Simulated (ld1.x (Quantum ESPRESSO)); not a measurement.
**Pseudopotential generation for Ag: ultrasoft, PBE**

Aim: build the potential from the settings below, then test how well it stands in for the atom: other configurations, scattering, ghost states and the plane-wave cutoff that it needs.

The numbers are computed with ld1.x (Quantum ESPRESSO) 7.5 (PBE, scalar-relativistic, spin-unpolarised reference atom).

## 1. The atom and the settings

The settings as typed:

* element: silver (Ag, Z = 47)
* type: ultrasoft
* frozen core: [Ar] 3d10
* valence charge: 19
* reference configuration: 4s2 4p6 4d10 5s1 5p0
* partial waves: 4s (bound): rcut 1.50, rcutus 1.70 bohr; 5s (bound): rcut 1.50, rcutus 1.70 bohr; 4p (bound): rcut 1.40, rcutus 1.70 bohr; 5p (bound, empty): rcut 1.40, rcutus 1.70 bohr; 4d (bound): rcut 0.95, rcutus 1.20 bohr; 4d channel at 4.65 Ry: rcut 0.95, rcutus 1.20 bohr
* local potential: all-electron potential smoothed inside 1.20 bohr (lloc = -2)
* core correction: a·sin(br)/r model core inside 1.15 bohr
* augmentation charge: PSQ, inside the norm-conserving radii

An earlier all-electron run gives the scale for the radii.

All-electron outer shells of the reference configuration (PBE, scalar-relativistic, ld1.x):

```json
{"shell": "3p", "level (eV)": "-557.49", "outermost node (bohr)": "0.15", "outermost maximum (bohr)": "0.32"}
{"shell": "3d", "level (eV)": "-358.48", "outermost node (bohr)": "–", "outermost maximum (bohr)": "0.27"}
{"shell": "4s", "level (eV)": "-95.05", "outermost node (bohr)": "0.44", "outermost maximum (bohr)": "0.82"}
{"shell": "4p", "level (eV)": "-58.57", "outermost node (bohr)": "0.44", "outermost maximum (bohr)": "0.87"}
{"shell": "4d", "level (eV)": "-7.44", "outermost node (bohr)": "0.43", "outermost maximum (bohr)": "1.04"}
{"shell": "5s", "level (eV)": "-4.40", "outermost node (bohr)": "1.11", "outermost maximum (bohr)": "2.49"}
{"shell": "5p", "level (eV)": "-0.74", "outermost node (bohr)": "1.25", "outermost maximum (bohr)": "3.86"}
```

## 2. Generating the potential

Input file Ag.in:

```
 &input
   title='Ag', zed=47., rel=1, dft='PBE', iswitch=3,
   config='[Kr] 4d10 5s1 5p0',
   nld=3, rlderiv=1.85, eminld=-9.0, emaxld=5.0, deld=0.04
 /
 &inputp
   pseudotype=3, tm=.true., lloc=-2, rcloc=1.20,
   nlcc=.true., rcore=1.15,
   which_augfun='PSQ', rmatch_augfun_nc=.true.,
   file_pseudopw='Ag.UPF', file_wfcaegen='ae.wfc', file_wfcncgen='nc.wfc', file_beta='beta', file_chi='chi', file_wfcusgen='us.wfc'
 /
6
4S  1  0   2.00   0.00  1.50  1.70  0.0
5S  2  0   1.00   0.00  1.50  1.70  0.0
4P  2  1   6.00   0.00  1.40  1.70  0.0
5P  3  1   0.00   0.00  1.40  1.70  0.0
4D  3  2  10.00   0.00  0.95  1.20  0.0
4D  3  2   0.00   4.65  0.95  1.20  0.0
 &test
   configts(1)='4s2 4p6 4d10 5s1 5p0'
 /
```

Started as:

```sh
$ ld1.x < Ag.in > Ag.out
```

The output, Ag.out (without the banner and most projector matrices):

```text
     Program LD1 v.7.5
     --------------------------- All-electron run ----------------------------

     Ag
     scalar relativistic calculation

     atomic number is 47.00
     dft =PBE   lsd =0 sic =0 latt =0  beta=0.20 tr2=1.0E-14
     Exchange-correlation= PBE
                           (   1   4   3   4   0   0   0)
     mesh =1237 r(mesh) =  99.46963 a.u. xmin = -7.00 dx = 0.01250
     1 Ry =  13.60569312 eV, c = 137.03599908

     n l     nl                  e(Ry)          e(Ha)          e(eV)
     1 0     1S 1( 2.00)     -1861.7536      -930.8768    -25330.4483
     2 0     2S 1( 2.00)      -274.1154      -137.0577     -3729.5296
     2 1     2P 1( 6.00)      -245.8688      -122.9344     -3345.2153
     3 0     3S 1( 2.00)       -50.2523       -25.1262      -683.7174
     3 1     3P 1( 6.00)       -40.9750       -20.4875      -557.4932
     4 0     4S 1( 2.00)        -6.9861        -3.4931       -95.0511
     4 1     4P 1( 6.00)        -4.3046        -2.1523       -58.5668
     3 2     3D 1(10.00)       -26.3476       -13.1738      -358.4778
     4 2     4D 1(10.00)        -0.5471        -0.2735        -7.4433
     5 0     5S 1( 1.00)        -0.3237        -0.1619        -4.4046
     5 1     5P 1( 0.00)        -0.0541        -0.0271        -0.7367

     final scf error:  5.8E-15 reached in  29 iterations

     Etot =  -10632.075544 Ry,   -5316.037772 Ha, -144656.757108 eV

     Ekin =   11045.682223 Ry,    5522.841111 Ha,  150284.162659 eV
     Encl =  -25700.050737 Ry,  -12850.025369 Ha, -349667.003579 eV
     Eh   =    4320.465290 Ry,    2160.232645 Ha,   58782.924888 eV
     Exc  =    -298.172319 Ry,    -149.086160 Ha,   -4056.841075 eV

     normalization and overlap integrals

     s(1S/1S) =  1.000000  <r> =   0.0311  <r2> =    0.0013  r(max) =   0.0202
     s(2S/2S) =  1.000000  <r> =   0.1349  <r2> =    0.0215  r(max) =   0.1136
     s(2P/2P) =  1.000000  <r> =   0.1177  <r2> =    0.0169  r(max) =   0.0907
     s(3S/3S) =  1.000000  <r> =   0.3685  <r2> =    0.1553  r(max) =   0.3328
     s(3P/3P) =  1.000000  <r> =   0.3676  <r2> =    0.1569  r(max) =   0.3246
     s(4S/4S) =  1.000000  <r> =   0.9120  <r2> =    0.9431  r(max) =   0.8186
     s(4P/4P) =  1.000000  <r> =   1.0010  <r2> =    1.1499  r(max) =   0.8714
     s(3D/3D) =  1.000000  <r> =   0.3458  <r2> =    0.1425  r(max) =   0.2725
     s(4D/4D) =  1.000000  <r> =   1.4179  <r2> =    2.5077  r(max) =   1.0381
     s(5S/5S) =  1.000000  <r> =   3.1661  <r2> =   11.7172  r(max) =   2.4902
     s(5P/5P) =  1.000000  <r> =   5.3534  <r2> =   35.0967  r(max) =   3.8569

     ------------------------ End of All-electron run ------------------------

     --------------------- Generating US pseudopotential ---------------------

      Generating local potential from pseudized AE potential:
      Matching radius rcloc =   1.2000
      Enforcing V''(0)=0 (lloc=-2)

      Local pseudo, rcloc= 1.191 Estimated cut-off energy=    22.56 Ry

      Computing core charge for nlcc:

       r > 1.16 : true rho core
       r < 1.16 : rho core = a sin(br)/r    a=   0.14  b=   2.50

      Integrated core pseudo-charge :   0.07
      Wfc-us  4S rcutus= 1.690  Estimated cut-off energy=    19.93 Ry
      Wfc-us  5S rcutus= 1.690  Estimated cut-off energy=    40.57 Ry
      Wfc-us  4P rcutus= 1.690  Estimated cut-off energy=    30.17 Ry
      Wfc-us  5P rcutus= 1.690  Estimated cut-off energy=    56.07 Ry
      Wfc-us  4D rcutus= 1.191  Estimated cut-off energy=    79.39 Ry
      Wfc-us  4D rcutus= 1.191  Estimated cut-off energy=    99.90 Ry

     Q pseudized with Bessel functions
     Expected ecutrho=     441.7314 due to l1=  2   l2=  2

     ------------------- End of pseudopotential generation -------------------

     [... the all-electron block is printed once more ...]


     Computing logarithmic derivative in   1.85637
     Computing logarithmic derivative in   1.85637
     Computing the partial wave expansion
     R is outside the sphere for l=    0 j= 0.00
     R is outside the sphere for l=    0 j= 0.00
     R is outside the sphere for l=    1 j= 0.00
     R is outside the sphere for l=    1 j= 0.00
     R is outside the sphere for l=    2 j= 0.00
     R is outside the sphere for l=    2 j= 0.00

     ---------------------- Testing the pseudopotential ----------------------

     Ag
     scalar relativistic calculation

     atomic number is 47.00   valence charge is 19.00
     dft =PBE   lsd =0 sic =0 latt =0  beta=0.20 tr2=1.0E-14
     mesh =1237 r(mesh) =  99.46963 xmin = -7.00 dx = 0.01250

     n l     nl             e AE (Ry)        e PS (Ry)    De AE-PS (Ry)
     1 0     4S   1( 2.00)       -6.98613       -6.98610       -0.00003
     2 1     4P   1( 6.00)       -4.30458       -4.30456       -0.00002
     3 2     4D   1(10.00)       -0.54707       -0.54706       -0.00001
     2 0     5S   1( 1.00)       -0.32373       -0.32373       -0.00000
     3 1     5P   1( 0.00)       -0.05415       -0.05415        0.00000

     eps = 2.5E-16  iter =  6

     Etot =  -10632.075544 Ry,   -5316.037772 Ha, -144656.757108 eV
     Etotps =  -295.097673 Ry,    -147.548837 Ha,   -4015.008382 eV

     Ekin =     101.911125 Ry,      50.955562 Ha,    1386.571492 eV
     Encl =    -630.522657 Ry,    -315.261328 Ha,   -8578.697778 eV
     Ehrt =     257.804979 Ry,     128.902490 Ha,    3507.615431 eV
     Ecxc =     -27.936884 Ry,     -13.968442 Ha,    -380.100666 eV
     (Ecc =      -0.035008 Ry,      -0.017504 Ha,      -0.476307 eV)
     Epseu=       3.645763 Ry,       1.822882 Ha,      49.603139 eV

     ---------------------- End of pseudopotential test ----------------------
```

Run time: 1.9 s. Hardware: 1 thread of Neoverse-V1, shared host. This counts the later configuration tests of the new file too.

All-electron and pseudo partial waves u(r) = r·R(r), from the program's wave files:

```
r (bohr)    4s AE   4s PS    5p AE    5p PS
   0.085   0.4406  0.2194   0.0538   0.0133
   0.170  -0.1291  0.4303  -0.0363   0.0512
   0.255  -0.6560  0.6248  -0.0883   0.1077
   0.340  -0.5429  0.7959  -0.0659   0.1742
   0.425  -0.0816  0.9378  -0.0062   0.2405
   0.510   0.4263  1.0465   0.0573   0.2969
   0.595   0.8291  1.1198   0.1067   0.3354
   0.680   1.0851  1.1572   0.1362   0.3509
   0.765   1.2056  1.1603   0.1462   0.3420
   0.850   1.2219  1.1322   0.1399   0.3106
   0.935   1.1678  1.0773   0.1213   0.2615
   1.020   1.0722  1.0012   0.0943   0.2012
   1.105   0.9568  0.9101   0.0622   0.1365
   1.190   0.8360  0.8102   0.0273   0.0733
   1.275   0.7189  0.7074  -0.0086   0.0159
   1.360   0.6107  0.6071  -0.0442  -0.0337
   1.445   0.5139  0.5135  -0.0789  -0.0757
   1.530   0.4291  0.4293  -0.1120  -0.1115
   1.615   0.3563  0.3563  -0.1434  -0.1434
   1.700   0.2943  0.2943  -0.1727  -0.1727
   1.785   0.2421  0.2421  -0.2001  -0.2001
   1.870   0.1984  0.1984  -0.2254  -0.2254
   1.955   0.1623  0.1623  -0.2487  -0.2487
   2.040   0.1323  0.1323  -0.2702  -0.2702
   2.125   0.1077  0.1077  -0.2899  -0.2899
   2.210   0.0875  0.0875  -0.3079  -0.3079
```

## 3. Testing the new file in other configurations

Input file Ag.test.in:

```
 &input
   title='Ag', zed=47., rel=1, dft='PBE', iswitch=2,
   config='[Kr] 4d10 5s1 5p0'
 /
 &test
   file_pseudo='Ag.UPF', nconf=8,
   configts(1)='4s2 4p6 4d10 5s1 5p0',
   configts(2)='4s2 4p6 4d10 5s0 5p0',
   configts(3)='4s2 4p6 4d9 5s0 5p0',
   configts(4)='4s2 4p6 4d8 5s0 5p0',
   configts(5)='4s2 4p6 4d9 5s1 5p0',
   configts(6)='4s2 4p6 4d10 5s0 5p1',
   configts(7)='4s2 4p6 4d7 5s0 5p0',
   configts(8)='4s1 4p6 4d10 5s1 5p0'
 /
```

Started as:

```sh
$ ld1.x < Ag.test.in > Ag.test.out
```

Ag.test.out, the pseudopotential blocks:

```text
     ---------------------- Testing the pseudopotential ----------------------

     Ag
     scalar relativistic calculation

     atomic number is 47.00   valence charge is 19.00
     dft =PBE   lsd =0 sic =0 latt =0  beta=0.20 tr2=1.0E-14
     mesh =1237 r(mesh) =  99.46963 xmin = -7.00 dx = 0.01250

     n l     nl             e AE (Ry)        e PS (Ry)    De AE-PS (Ry)
     1 0     4S   1( 2.00)       -6.98613       -6.98610       -0.00003
     2 1     4P   1( 6.00)       -4.30458       -4.30456       -0.00002
     3 2     4D   1(10.00)       -0.54707       -0.54706       -0.00001
     2 0     5S   1( 1.00)       -0.32373       -0.32373       -0.00000
     3 1     5P   1( 0.00)       -0.05415       -0.05415        0.00000

     eps = 2.5E-16  iter =  6

     Etot =  -10632.075544 Ry,   -5316.037772 Ha, -144656.757108 eV
     Etotps =  -295.097673 Ry,    -147.548837 Ha,   -4015.008382 eV

     Ekin =     101.911125 Ry,      50.955562 Ha,    1386.571492 eV
     Encl =    -630.522657 Ry,    -315.261328 Ha,   -8578.697778 eV
     Ehrt =     257.804979 Ry,     128.902490 Ha,    3507.615431 eV
     Ecxc =     -27.936884 Ry,     -13.968442 Ha,    -380.100666 eV
     (Ecc =      -0.035008 Ry,      -0.017504 Ha,      -0.476307 eV)
     Epseu=       3.645763 Ry,       1.822882 Ha,      49.603139 eV

     ---------------------- End of pseudopotential test ----------------------

     ---------------------- Testing the pseudopotential ----------------------

     Ag
     [...]
     n l     nl             e AE (Ry)        e PS (Ry)    De AE-PS (Ry)
     1 0     4S   1( 2.00)       -7.59065       -7.59690        0.00625  !
     2 1     4P   1( 6.00)       -4.91145       -4.91370        0.00225
     3 2     4D   1(10.00)       -1.14941       -1.14945        0.00003
     2 0     5S   1( 0.00)       -0.82952       -0.83060        0.00107
     3 1     5P   1( 0.00)       -0.46274       -0.46173       -0.00101

     eps = 2.7E-15  iter =  9

     Etot =  -10631.505396 Ry,   -5315.752698 Ha, -144648.999851 eV
     Etotps =  -294.527030 Ry,    -147.263515 Ha,   -4007.244390 eV
     dEtot_ae =       0.570148 Ry
     dEtot_ps =       0.570643 Ry,   Delta E=      -0.000495 Ry

     [...]
     ---------------------- End of pseudopotential test ----------------------

     ---------------------- Testing the pseudopotential ----------------------

     Ag
     [...]
     n l     nl             e AE (Ry)        e PS (Ry)    De AE-PS (Ry)
     1 0     4S   1( 2.00)       -8.64340       -8.64920        0.00580  !
     2 1     4P   1( 6.00)       -5.95168       -5.95344        0.00177
     3 2     4D   1( 9.00)       -2.12347       -2.12354        0.00007
     2 0     5S   1( 0.00)       -1.52825       -1.53040        0.00215
     3 1     5P   1( 0.00)       -1.05448       -1.05242       -0.00207

     eps = 7.7E-15  iter =  8

     Etot =  -10629.880051 Ry,   -5314.940025 Ha, -144626.885902 eV
     Etotps =  -292.901458 Ry,    -146.450729 Ha,   -3985.127348 eV
     dEtot_ae =       2.195493 Ry
     dEtot_ps =       2.196216 Ry,   Delta E=      -0.000722 Ry

     [...]
     ---------------------- End of pseudopotential test ----------------------

     ---------------------- Testing the pseudopotential ----------------------

     Ag
     [...]
     n l     nl             e AE (Ry)        e PS (Ry)    De AE-PS (Ry)
     1 0     4S   1( 2.00)       -9.82713       -9.83267        0.00554  !
     2 1     4P   1( 6.00)       -7.11735       -7.11784        0.00049
     3 2     4D   1( 8.00)       -3.21492       -3.21423       -0.00069
     2 0     5S   1( 0.00)       -2.31048       -2.31544        0.00497
     3 1     5P   1( 0.00)       -1.74292       -1.73783       -0.00509  !

     eps = 4.3E-16  iter =  9

     Etot =  -10627.219911 Ry,   -5313.609956 Ha, -144590.692866 eV
     Etotps =  -290.241232 Ry,    -145.120616 Ha,   -3948.933133 eV
     dEtot_ae =       4.855632 Ry
     dEtot_ps =       4.856441 Ry,   Delta E=      -0.000809 Ry

     [...]
     ---------------------- End of pseudopotential test ----------------------

     ---------------------- Testing the pseudopotential ----------------------

     Ag
     [...]
     n l     nl             e AE (Ry)        e PS (Ry)    De AE-PS (Ry)
     1 0     4S   1( 2.00)       -7.92300       -7.91847       -0.00453
     2 1     4P   1( 6.00)       -5.23074       -5.22878       -0.00197
     3 2     4D   1( 9.00)       -1.41433       -1.41415       -0.00018
     2 0     5S   1( 1.00)       -0.93802       -0.93748       -0.00054
     3 1     5P   1( 0.00)       -0.53653       -0.53740        0.00087

     eps = 4.4E-15  iter = 10

     Etot =  -10631.108892 Ry,   -5315.554446 Ha, -144643.605148 eV
     Etotps =  -294.130994 Ry,    -147.065497 Ha,   -4001.856040 eV
     dEtot_ae =       0.966651 Ry
     dEtot_ps =       0.966679 Ry,   Delta E=      -0.000028 Ry

     [...]
     ---------------------- End of pseudopotential test ----------------------

     ---------------------- Testing the pseudopotential ----------------------

     Ag
     [...]
     n l     nl             e AE (Ry)        e PS (Ry)    De AE-PS (Ry)
     1 0     4S   1( 2.00)       -7.13467       -7.14515        0.01048  !
     2 1     4P   1( 6.00)       -4.45436       -4.45868        0.00432
     3 2     4D   1(10.00)       -0.69327       -0.69434        0.00107
     2 0     5S   1( 0.00)       -0.42303       -0.42529        0.00226
     3 1     5P   1( 1.00)       -0.12424       -0.12399       -0.00025

     eps = 2.2E-15  iter = 15

     Etot =  -10631.791410 Ry,   -5315.895705 Ha, -144652.891267 eV
     Etotps =  -294.812419 Ry,    -147.406209 Ha,   -4011.127301 eV
     dEtot_ae =       0.284134 Ry
     dEtot_ps =       0.285254 Ry,   Delta E=      -0.001120 Ry

     [...]
     ---------------------- End of pseudopotential test ----------------------

     ---------------------- Testing the pseudopotential ----------------------

     Ag
     [...]
     n l     nl             e AE (Ry)        e PS (Ry)    De AE-PS (Ry)
     1 0     4S   1( 2.00)      -11.11637      -11.12222        0.00584  !
     2 1     4P   1( 6.00)       -8.38385       -8.38230       -0.00155
     3 2     4D   1( 7.00)       -4.40306       -4.40035       -0.00271
     2 0     5S   1( 0.00)       -3.16250       -3.17424        0.01174  !
     3 1     5P   1( 0.00)       -2.50954       -2.49665       -0.01290  !

     eps = 2.9E-16  iter =  9

     Etot =  -10623.418864 Ry,   -5311.709432 Ha, -144538.976976 eV
     Etotps =  -286.441244 Ry,    -143.220622 Ha,   -3897.231670 eV
     dEtot_ae =       8.656680 Ry
     dEtot_ps =       8.656429 Ry,   Delta E=       0.000251 Ry

     [...]
     ---------------------- End of pseudopotential test ----------------------

     ---------------------- Testing the pseudopotential ----------------------

     Ag
     [...]
     n l     nl             e AE (Ry)        e PS (Ry)    De AE-PS (Ry)
     1 0     4S   1( 1.00)       -8.05554       -8.07465        0.01911  !
     2 1     4P   1( 6.00)       -5.34800       -5.34813        0.00013
     3 2     4D   1(10.00)       -1.49115       -1.48623       -0.00492
     2 0     5S   1( 1.00)       -0.94558       -0.95359        0.00801  !
     3 1     5P   1( 0.00)       -0.53896       -0.53040       -0.00856  !

     eps = 1.3E-15  iter = 10

     Etot =  -10624.574799 Ry,   -5312.287399 Ha, -144554.704274 eV
     Etotps =  -287.584282 Ry,    -143.792141 Ha,   -3912.783485 eV
     dEtot_ae =       7.500745 Ry
     dEtot_ps =       7.513391 Ry,   Delta E=      -0.012646 Ry

     [...]
     ---------------------- End of pseudopotential test ----------------------
```

The tests as a table, with energies relative to 4s2 4p6 4d10 5s1 5p0.

```csv
valence configuration,charge,ΔE all-electron (eV),error AE − PS (meV)
4s2 4p6 4d10 5s0 5p0,+1,7.757,-6.7
4s2 4p6 4d9 5s0 5p0,+2,29.871,-9.8
4s2 4p6 4d8 5s0 5p0,+3,66.064,-11
4s2 4p6 4d9 5s1 5p0,+1,13.152,-0.4
4s2 4p6 4d10 5s0 5p1,0,3.866,-15
4s2 4p6 4d7 5s0 5p0,+4,117.780,+3.4
4s1 4p6 4d10 5s1 5p0,+1,102.053,-172
```

## 4. Scattering by logarithmic derivatives

Taken from the files of the generation run. The phase is arctan(r·u′/u) with u = r·R, unwrapped, with energies in Ry. A pole is an energy at which the radial function vanishes at the test radius. The pseudo phase is shifted by a multiple of π to meet the all-electron one at the reference energy. Levels narrower than the energy grid can be missing from the poles. Left out: p, where the overlap operator is not positive , so their phases aren't trusted. The last column is the largest difference on the grid between −1 and +1 Ry.

| channel | radius (bohr) | reference (Ry) | poles AE | poles PS | window around the reference with phases within 0.05 rad (Ry) | largest difference near zero (rad) |
| --- | --- | --- | --- | --- | --- | --- |
| s | 1.86 | -0.32 | -6.77 | -6.77 | the whole range | 0.003 |
| d | 1.86 | -0.55 | 0.60 | 0.60 | the whole range | 0.000 |

Phases (rad) along the scan:

```
E (Ry)    s AE    s PS    d AE    d PS
 -9.00   1.339   1.339   1.389   1.389
 -8.52   1.317   1.317   1.383   1.383
 -8.04   1.276   1.275   1.377   1.377
 -7.56   1.149   1.148   1.371   1.371
 -7.08  -1.023  -1.023   1.363   1.363
 -6.60  -1.638  -1.638   1.355   1.355
 -6.12  -1.715  -1.715   1.346   1.346
 -5.64  -1.751  -1.751   1.335   1.335
 -5.16  -1.776  -1.776   1.322   1.322
 -4.68  -1.797  -1.798   1.307   1.307
 -4.20  -1.818  -1.818   1.288   1.288
 -3.72  -1.840  -1.841   1.264   1.264
 -3.24  -1.865  -1.865   1.231   1.231
 -2.76  -1.893  -1.893   1.185   1.185
 -2.28  -1.927  -1.928   1.112   1.112
 -1.80  -1.970  -1.971   0.976   0.975
 -1.32  -2.026  -2.026   0.637   0.637
 -0.84  -2.103  -2.103  -0.350  -0.350
 -0.36  -2.213  -2.213  -1.173  -1.173
  0.12  -2.382  -2.382  -1.446  -1.446
  0.60  -2.652  -2.653  -1.570  -1.570
  1.08  -3.064  -3.068  -1.645  -1.645
  1.56  -3.543  -3.552  -1.701  -1.701
  2.04  -3.920  -3.930  -1.749  -1.748
  2.52  -4.160  -4.171  -1.795  -1.795
  3.00  -4.311  -4.322  -1.845  -1.845
  3.48  -4.411  -4.423  -1.905  -1.905
  3.96  -4.482  -4.494  -1.980  -1.980
  4.44  -4.534  -4.548  -2.086  -2.086
  4.92  -4.575  -4.590  -2.248  -2.248
```

## 5. Cutoff and ghost test in a Bessel basis

This step uses the generator's waves and projectors in a separate script. Basis: spherical Bessel functions vanishing at 20 bohr, q² up to the cutoff; potential fixed at the reference.

No cutoffs are read. The overlap operator is not positive in p (lowest eigenvalue -0.098), so the test is not defined there. The ghost test is not conclusive.

## 6. Summary of results

| quantity | value |
| --- | --- |
| cutoffs | not determined |
| bound ghosts | not determined |
| largest test error (AE − PS) | -172 meV, for 4s1 4p6 4d10 5s1 5p0 |
| largest phase difference near zero energy, channels read | 0.003 rad |
| lowest eigenvalue of the overlap (Bessel basis) | -0.098 (p) |
| density cutoff estimated by the generator | 442 Ry |

**Reading.** The overlap operator is not positive definite in p, so a plane-wave run would break down once the basis is large enough. By total energies transferability is fair for so large an energy: the largest error is 172 meV on 102.1 eV, for 4s1 4p6 4d10 5s1 5p0. That test lies far up in energy; among those under 40 eV, nearer to bonding, the largest error is 15 meV. No cutoffs are read. Ghosts could not be judged. Near zero energy the phases of the channels with partial waves that could be evaluated agree within 0.003 rad.
